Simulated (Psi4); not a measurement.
# InSiNH6 (SMILES N[SiH2][InH2]): CCSD(T)/def2-SVP (core potential)

Aim: the energy change on altering one bond length of InSiNH6 at CCSD(T)/def2-SVP (core potential), from 2 runs. 

The results are computed with Psi4 1.11.

2 further runs of the same task are left out: 2 set aside as unsound or not needed. Runs told in other sessions of the task aren't counted.

## (1) Starting point

InSiNH6 has 9 atoms, charge 0, and is taken as a singlet. As SMILES, `N[SiH2][InH2]`. The coordinates come from a PBE0-D4/def2-TZVP relaxation. This is one conformer, not always the lowest.

Bond lengths: N1–Si2 1.729 Å, Si2–In3 2.572 Å, N1–H4 1.007 Å, N1–H5 1.008 Å, Si2–H6 1.491 Å, Si2–H7 1.501 Å, In3–H8 1.735 Å, In3–H9 1.730 Å. Some angles: N1–Si2–In3 109.0°, N1–Si2–H6 107.5°, N1–Si2–H7 115.0°, In3–Si2–H6 111.6°, In3–Si2–H7 108.8°, Si2–N1–H4 119.3°, Si2–N1–H5 120.1°, Si2–In3–H8 120.6°, Si2–In3–H9 122.7°, H6–Si2–H7 104.9°.

## (2) A single-point energy at CCSD(T)/def2-SVP (core potential)

Contents of h6innsi_ase.py:

```python
import numpy as np
from ase.calculators.psi4 import Psi4
from ase import Atoms

atoms = Atoms(['N', 'Si', 'In', 'H', 'H', 'H', 'H', 'H', 'H'], positions=[
    [-0.891500, 0.591400, -1.336400],
    [0.373800, 0.744000, -0.168700],
    [0.267200, -1.255400, 1.446100],
    [-1.095600, -0.314200, -1.726600],
    [-1.035700, 1.316000, -2.022500],
    [0.170000, 2.036500, 0.545200],
    [1.758900, 0.832100, -0.740700],
    [-0.551200, -2.716800, 0.991900],
    [1.004100, -1.233700, 3.011600],
])
calc = Psi4(atoms=atoms, method='ccsd(t)', basis='def2-SVP', memory='2200MB', num_threads=1, charge=0, multiplicity=1, label='psi4-calc')
calc.psi4.set_options({'puream': True, 'e_convergence': 1e-09, 'd_convergence': 1e-08, 'scf_type': 'pk', 'num_frozen_docc': 10})
atoms.calc = calc

print(f'energy: {atoms.get_potential_energy():.6f} eV')
```

Run with:

```console
$ python h6innsi_ase.py
```

psi4-calc.dat:

```text
[...]
    !!!  WARNING: ECP capability is in beta. Please check occupations closely.  !!!
[...]
  Running in c1 symmetry.
[...]
  Nuclear repulsion =  171.526686821222199
[...]
  Multiplicity = 1
[...]
  Nalpha       = 24
  Nbeta        = 24
[...]
    Number of basis functions: 88
[...]
   @RHF iter   1:  -535.84413404422799   -1.51054e+00   4.69337e-03 DIIS/ADIIS
[...]
   @RHF iter  11:  -535.93847590024257   -5.57066e-12   3.50959e-09 DIIS
[...]
    Orbital Energies [Eh]
    ---------------------
    Doubly Occupied:
       1A    -68.756160     2A    -15.534834     3A     -6.124650
       4A     -5.380586     5A     -4.235321     6A     -4.235051
       7A     -4.234585     8A     -3.641422     9A     -3.631946
      10A     -3.631743    11A     -1.117492    12A     -1.028362
      13A     -1.021535    14A     -1.020983    15A     -1.017751
      16A     -1.014816    17A     -0.705314    18A     -0.654639
      19A     -0.552059    20A     -0.530507    21A     -0.484999
      22A     -0.401485    23A     -0.396196    24A     -0.344723
[...]
  @RHF Final Energy:  -535.93847590024257
   => Energetics <=
    Nuclear Repulsion Energy =            171.5266868212221993
    One-Electron Energy =               -1155.5360088852823992
    Two-Electron Energy =                 448.0708461638175208
    Total Energy =                       -535.9384759002425653
[...]
 Multipole Moments:
 ------------------------------------------------------------------------------------
     Multipole            Electronic (a.u.)      Nuclear  (a.u.)        Total (a.u.)
 ------------------------------------------------------------------------------------
 L = 1.  Multiply by 2.5417464519 to convert [e a0] to [Debye]
 Dipole X            :          6.8395413           -6.9317618           -0.0922204
 Dipole Y            :        -41.6848507           41.6890252            0.0041745
 Dipole Z            :         43.5869595          -44.1356534           -0.5486938
 Magnitude           :                                                    0.5564054
[...]
      * MP2 total energy                      = -536.302175791038394
[...]
      * CCSD total energy                     = -536.350075748046152
[...]
      * CCSD(T) total energy                  = -536.360779557685532
```

The script printed:

```text
energy: -14595.120221 eV
```

Wall time 26 s (1 thread of AMD EPYC 9R45 (Zen 5), shared host); peak memory 0.54 GiB.

## (3) The distorted shape

Contents of job.dat:

```
memory 2200 mb

molecule geom {
  0 1
  N     -1.081293     0.568510    -1.511553
  Si     0.373800     0.744000    -0.168700
  In     0.267200    -1.255400     1.446100
  H     -1.285393    -0.337090    -1.901753
  H     -1.225493     1.293110    -2.197653
  H      0.170000     2.036500     0.545200
  H      1.758900     0.832100    -0.740700
  H     -0.551200    -2.716800     0.991900
  H      1.004100    -1.233700     3.011600
  symmetry c1
  no_reorient
  no_com
}

set {
  basis           def2-SVP
  puream          true
  e_convergence   1e-09
  d_convergence   1e-08
  scf_type        pk
  num_frozen_docc 10
}

E, wfn = energy("ccsd(t)", return_wfn=True)
```

Run with:

```console
$ psi4 -i job.dat -o job.out -n 1
```

job.out:

```text
[...]
    !!!  WARNING: ECP capability is in beta. Please check occupations closely.  !!!
[...]
  Running in c1 symmetry.
[...]
  Nuclear repulsion =  165.300744294457957
[...]
  Multiplicity = 1
[...]
  Nalpha       = 24
  Nbeta        = 24
[...]
    Number of basis functions: 88
[...]
   @RHF iter   1:  -535.82368636890635   -1.78167e+00   4.62720e-03 ADIIS/DIIS
[...]
   @RHF iter  11:  -535.91573260768075   -1.72804e-11   7.17228e-09 DIIS
[...]
    Orbital Energies [Eh]
    ---------------------
    Doubly Occupied:
       1A    -68.778918     2A    -15.528704     3A     -6.143308
       4A     -5.388026     5A     -4.253936     6A     -4.253629
       7A     -4.252948     8A     -3.648895     9A     -3.639610
      10A     -3.639082    11A     -1.071779    12A     -1.035762
      13A     -1.029173    14A     -1.028250    15A     -1.025175
      16A     -1.022406    17A     -0.696460    18A     -0.623504
      19A     -0.541527    20A     -0.509880    21A     -0.480111
      22A     -0.401838    23A     -0.380058    24A     -0.356088
[...]
  @RHF Final Energy:  -535.91573260768075
   => Energetics <=
    Nuclear Repulsion Energy =            165.3007442944579566
    One-Electron Energy =               -1142.9748233008153875
    Two-Electron Energy =                 441.7583463986767356
    Total Energy =                       -535.9157326076807522
[...]
 Multipole Moments:
 ------------------------------------------------------------------------------------
     Multipole            Electronic (a.u.)      Nuclear  (a.u.)        Total (a.u.)
 ------------------------------------------------------------------------------------
 L = 1.  Multiply by 2.5417464519 to convert [e a0] to [Debye]
 Dipole X            :         -5.7248708            5.9455754            0.2207046
 Dipole Y            :         22.8208803          -22.8537997           -0.0329194
 Dipole Z            :        -32.5790636           32.3786109           -0.2004527
 Magnitude           :                                                    0.2999592
[...]
      * MP2 total energy                      = -536.281462584245219
[...]
      * CCSD total energy                     = -536.329936649986507
[...]
      * CCSD(T) total energy                  = -536.341264362064408
[...]
```

Wall time 26 s (1 thread of AMD EPYC 9R45 (Zen 5), shared host); peak memory 0.54 GiB.

## (4) What came out

At CCSD(T)/def2-SVP (core potential), 10 core orbitals frozen:

```
                                                          quantity          value
                                         first shape: total energy  -536.36078 Eh
                  first shape: HOMO energy (Hartree–Fock orbitals)       -9.38 eV
                  first shape: LUMO energy (Hartree–Fock orbitals)        0.64 eV
                first shape: HOMO–LUMO gap (Hartree–Fock orbitals)       10.02 eV
         first shape: correlation energy (10 core orbitals frozen)     -422.3 mEh
                                       first shape: (T) correction     -10.70 mEh
                                        first shape: T1 diagnostic          0.010
                                     distorted shape: total energy  -536.34126 Eh
              distorted shape: HOMO energy (Hartree–Fock orbitals)       -9.69 eV
              distorted shape: LUMO energy (Hartree–Fock orbitals)        0.51 eV
            distorted shape: HOMO–LUMO gap (Hartree–Fock orbitals)       10.20 eV
     distorted shape: correlation energy (10 core orbitals frozen)     -425.5 mEh
                                   distorted shape: (T) correction     -11.33 mEh
                                    distorted shape: T1 diagnostic          0.011
energy change with the N1–Si2 bond stretched from 1.729 to 1.988 Å       0.531 eV
```

**Reading.** With the N1–Si2 bond stretched from 1.729 to 1.988 Å the energy rises by 0.53 eV (51.2 kJ/mol). The first shape isn't relaxed at this level, so the change isn't measured from a minimum. The triples (first shape) make up 2.5 % of the correlation energy. With no_com the log's rotational constants are taken about the origin, not the centre of mass, so they aren't the molecule's. The triples (distorted shape) make up 2.7 % of the correlation energy.
